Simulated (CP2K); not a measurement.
**CH2FNOSi (SMILES F[SiH]1N=CO1) at PM6**

What is the vertical singlet–triplet gap of CH2FNOSi at PM6? 

The calculation is run with CP2K 2026.2.

2 further runs of the same task are left out: 2 set aside as unsound or not needed.

## (1) Starting point

The species is CH2FNOSi (7 atoms), meant as a singlet with charge 0. As SMILES, `F[SiH]1N=CO1`. The coordinates come from a GFN2-xTB relaxation.

Bond lengths: F1–Si2 1.595 Å, Si2–N3 1.771 Å, N3–C4 1.281 Å, Si2–O5 1.736 Å, C4–O5 1.337 Å, Si2–H6 1.431 Å, C4–H7 1.077 Å. Some angles: F1–Si2–N3 116.5°, F1–Si2–O5 108.4°, N3–Si2–O5 76.6°, Si2–N3–C4 85.7°, N3–C4–O5 112.2°, Si2–O5–C4 85.5°, F1–Si2–H6 110.6°, N3–Si2–H6 125.9°, O5–Si2–H6 112.3°, N3–C4–H7 127.5°.

## (2) Energy and gradient at PM6

Contents of molecule.xyz:

```xyz
7

F     -2.026630    -0.408380     0.628260
Si    -0.716090     0.454470     0.341750
N      0.064370     0.207470    -1.228540
C      0.941170    -0.463890    -0.578480
O      0.671690    -0.512940     0.730410
H     -0.747890     1.680390     1.079380
H      1.813380    -0.957120    -0.972790
```

Contents of molecule.inp:

```
&global
   project molecule
   run_type ENERGY_FORCE
   print_level MEDIUM
&end global

&force_eval
   method QS
   &dft
      &qs
         method PM6
         eps_default 1.0E-10
         &se
            &coulomb
               cutoff [angstrom] 50
               rc_range [angstrom] 0
            &end coulomb
            &exchange
               cutoff [angstrom] 50
               rc_range [angstrom] 0
            &end exchange
         &end se
      &end qs
      &poisson
         periodic NONE
         poisson_solver ANALYTIC
      &end poisson
      &scf
         scf_guess ATOMIC
         eps_scf 1.0E-06
         max_scf 80
         added_mos 8
         &diagonalization
            algorithm STANDARD
         &end diagonalization
         &mixing
            method DIRECT_P_MIXING
            alpha 0.4
         &end mixing
      &end scf
      &print
         &moments
            periodic F
            reference COM
            max_moment 1
         &end moments
         &mo ON
            energies T
            occupation_numbers T
            ndigits 6
            &each
               qs_scf 0
            &end each
            add_last NUMERIC
         &end mo
         &hirshfeld OFF
         &end hirshfeld
      &end print
   &end dft
   &subsys
      &cell
         abc 19.8 18.6 18.3
         periodic NONE
      &end cell
      &topology
         coord_file_name molecule.xyz
         coord_file_format XYZ
         &center_coordinates
         &end center_coordinates
      &end topology
   &end subsys
   &print
      &forces ON
      &end forces
   &end print
&end force_eval
```

Command:

```bash
$ OMP_NUM_THREADS=1 cp2k.psmp -i molecule.inp > molecule.out 2>&1
```

The log of the run:

```text
CP2K| version string:                                       CP2K version 2026.2
[...]
 GLOBAL| Method name                                                        CP2K
[...]
 GLOBAL| Run type                                                   ENERGY_FORCE
[...]
                             - Atoms:                                          7
[...]
                             - Spherical basis functions:                     27
[...]
 Number of electrons:                                                         28
[...]
     1 P_Mix/Diag. 0.40E+00    0.0     0.76931905       -36.9777449810 -3.70E+01
[...]
    18 DIIS/Diag.  0.18E-06    0.0     0.00000057       -42.8404608968 -4.89E-12
  *** SCF run converged in    18 steps ***
  Core-core repulsion energy [eV]:                           1829.72178422232037
  Core Hamiltonian energy [eV]:                             -1945.09246683099309
  Two-electron integral energy [eV]:                        -2100.75508689335766
  Electronic energy [eV]:                                   -2995.47001027767192
  Total energy [eV]:                                        -1165.74822605535132
  Atomic reference energy [eV]:                              1161.29146256735316
  Heat of formation [kcal/mol]:                              -102.77541573332144
[...]
 SE_DIPOLE| Moment [Debye]         -1.29480348      -0.53909462      -0.59401029
 SE_DIPOLE| Derivative [a.u.]       0.00000000       0.00000000       0.00000000
 ENERGY| Total FORCE_EVAL ( QS ) energy [hartree]            -42.840460896827565
 FORCES| Atomic forces [hartree/bohr]
 FORCES|   Atom     x               y               z               |f|
 FORCES|      1  7.91973630E-03  8.90336336E-03 -3.79438335E-03   1.25055766E-02
 FORCES|      2 -3.59727462E-02  3.54157888E-03  2.34971992E-02   4.31126388E-02
 FORCES|      3 -4.07807576E-02  3.58701132E-02 -5.33083180E-02   7.61019841E-02
 FORCES|      4  4.96283982E-02 -2.16883655E-02 -4.49675378E-02   7.03949043E-02
 FORCES|      5  9.05532839E-03 -2.15987532E-02  8.06488778E-02   8.39806323E-02
 FORCES|      6 -1.37208890E-03  2.62977909E-03 -4.87308827E-03   5.70485366E-03
 FORCES|      7  1.15221299E-02 -7.65771578E-03  2.79725032E-03   1.41146979E-02
 FORCES| Sum    -4.85722573E-16  3.33066907E-16 -3.33066907E-16
 FORCES| Total atomic force                                       6.76604425E-16
[...]
```

Run time: 0.96 s. Hardware: 1 thread of Intel Xeon Platinum 8488C (Sapphire Rapids), shared host; peak memory 0.19 GiB.

## (3) The triplet at the same level

molecule.xyz is that of step 2.

Contents of mol.inp:

```
&GLOBAL
  PROJECT_NAME mol
  RUN_TYPE ENERGY_FORCE
  PRINT_LEVEL MEDIUM
&END GLOBAL
&FORCE_EVAL
  METHOD QUICKSTEP
  &DFT
    MULTIPLICITY 3
    UKS T
    &QS
      METHOD PM6
      EPS_DEFAULT 1.0E-10
      &SE
        &COULOMB
          CUTOFF [angstrom] 50
          RC_RANGE [angstrom] 0
        &END COULOMB
        &EXCHANGE
          CUTOFF [angstrom] 50
          RC_RANGE [angstrom] 0
        &END EXCHANGE
      &END SE
    &END QS
    &POISSON
      PERIODIC NONE
      POISSON_SOLVER ANALYTIC
    &END POISSON
    &SCF
      SCF_GUESS ATOMIC
      EPS_SCF 1.0E-06
      MAX_SCF 100
      &DIAGONALIZATION
        ALGORITHM STANDARD
      &END DIAGONALIZATION
      &MIXING
        METHOD DIRECT_P_MIXING
        ALPHA 0.4
      &END MIXING
    &END SCF
    &PRINT
      &MOMENTS
        PERIODIC F
        REFERENCE COM
        MAX_MOMENT 1
      &END MOMENTS
      &MO ON
        ENERGIES T
        OCCUPATION_NUMBERS T
        NDIGITS 6
        &EACH
          QS_SCF 0
        &END EACH
        ADD_LAST NUMERIC
      &END MO
      &HIRSHFELD OFF
      &END HIRSHFELD
    &END PRINT
  &END DFT
  &SUBSYS
    &CELL
      ABC 19.8 18.6 18.3
      PERIODIC NONE
    &END CELL
    &TOPOLOGY
      COORD_FILE_NAME molecule.xyz
      COORD_FILE_FORMAT XYZ
      &CENTER_COORDINATES
      &END CENTER_COORDINATES
    &END TOPOLOGY
  &END SUBSYS
  &PRINT
    &FORCES ON
    &END FORCES
  &END PRINT
&END FORCE_EVAL
```

Command:

```bash
$ OMP_NUM_THREADS=1 cp2k.psmp -i mol.inp -o mol.out
```

The log of the run:

```text
CP2K| version string:                                       CP2K version 2026.2
[...]
 GLOBAL| Method name                                                        CP2K
[...]
 GLOBAL| Run type                                                   ENERGY_FORCE
[...]
                             - Atoms:                                          7
[...]
                             - Spherical basis functions:                     27
[...]
 Number of electrons:                                                         15
[...]
     1 P_Mix/Diag. 0.40E+00    0.0     0.42369447       -36.9777449810 -3.70E+01
[...]
    39 DIIS/Diag.  0.54E-06    0.0     0.00000100       -42.7454880327  1.12E-11
  *** SCF run converged in    39 steps ***
  Core-core repulsion energy [eV]:                           1829.72178422232037
  Core Hamiltonian energy [eV]:                             -1934.67326554106467
  Two-electron integral energy [eV]:                        -2116.42480334914399
  Electronic energy [eV]:                                   -2992.88566721563666
  Total energy [eV]:                                        -1163.16388299331607
  Atomic reference energy [eV]:                              1161.29146256735316
  Heat of formation [kcal/mol]:                               -43.17904421541226
[...]
 SE_DIPOLE| Moment [Debye]          0.14957055      -1.58643354       0.34606257
 SE_DIPOLE| Derivative [a.u.]       0.00000000       0.00000000       0.00000000
 ENERGY| Total FORCE_EVAL ( QS ) energy [hartree]            -42.745488032692599
 FORCES| Atomic forces [hartree/bohr]
 FORCES|   Atom     x               y               z               |f|
 FORCES|      1  7.50469997E-03  1.13712371E-02 -1.64479351E-03   1.37233706E-02
 FORCES|      2 -3.51743902E-02 -2.68579239E-03  7.89881178E-05   3.52768684E-02
 FORCES|      3 -1.01306121E-01  7.86361540E-02 -2.92809395E-02   1.31544473E-01
 FORCES|      4  1.36303251E-01 -8.42228753E-02 -3.97337459E-02   1.65078283E-01
 FORCES|      5 -1.26239985E-02  3.23028757E-03  6.96291316E-02   7.08379564E-02
 FORCES|      6 -1.52924729E-03  5.03845519E-04 -3.24136300E-03   3.61923910E-03
 FORCES|      7  6.82580608E-03 -6.83285655E-03  4.19272218E-03   1.05289352E-02
 FORCES| Sum     1.38777878E-17  1.66533454E-16 -6.66133815E-16
 FORCES| Total atomic force                                       6.86775250E-16
[...]
```

Run time: 0.96 s. Hardware: 1 thread of Intel Xeon Platinum 8488C (Sapphire Rapids), shared host; peak memory 0.19 GiB.

## (4) What came out

At PM6:

| quantity | value |
| --- | --- |
| singlet: total energy | -42.84046 Eh |
| singlet: dipole moment | 1.52 D |
| singlet: HOMO energy | -10.54 eV |
| singlet: LUMO energy | -0.56 eV |
| singlet: HOMO–LUMO gap | 9.98 eV |
| singlet: heat of formation at this unrelaxed shape | -102.8 kcal/mol |
| singlet: largest force on an atom | 4.318 eV/Å |
| triplet: total energy | -42.74549 Eh |
| triplet: dipole moment | 1.63 D |
| triplet: HOMO energy (highest over α and β) | -7.84 eV |
| triplet: heat of formation at this unrelaxed shape | -43.2 kcal/mol |
| triplet: largest force on an atom | 8.489 eV/Å |
| vertical energy of the triplet above the singlet | 2.584 eV |

At this shape the triplet lies 2.58 eV (249 kJ/mol) above the singlet. The largest force (singlet) is 4.32 eV/Å: the shape isn't a stationary point for this species at this level.
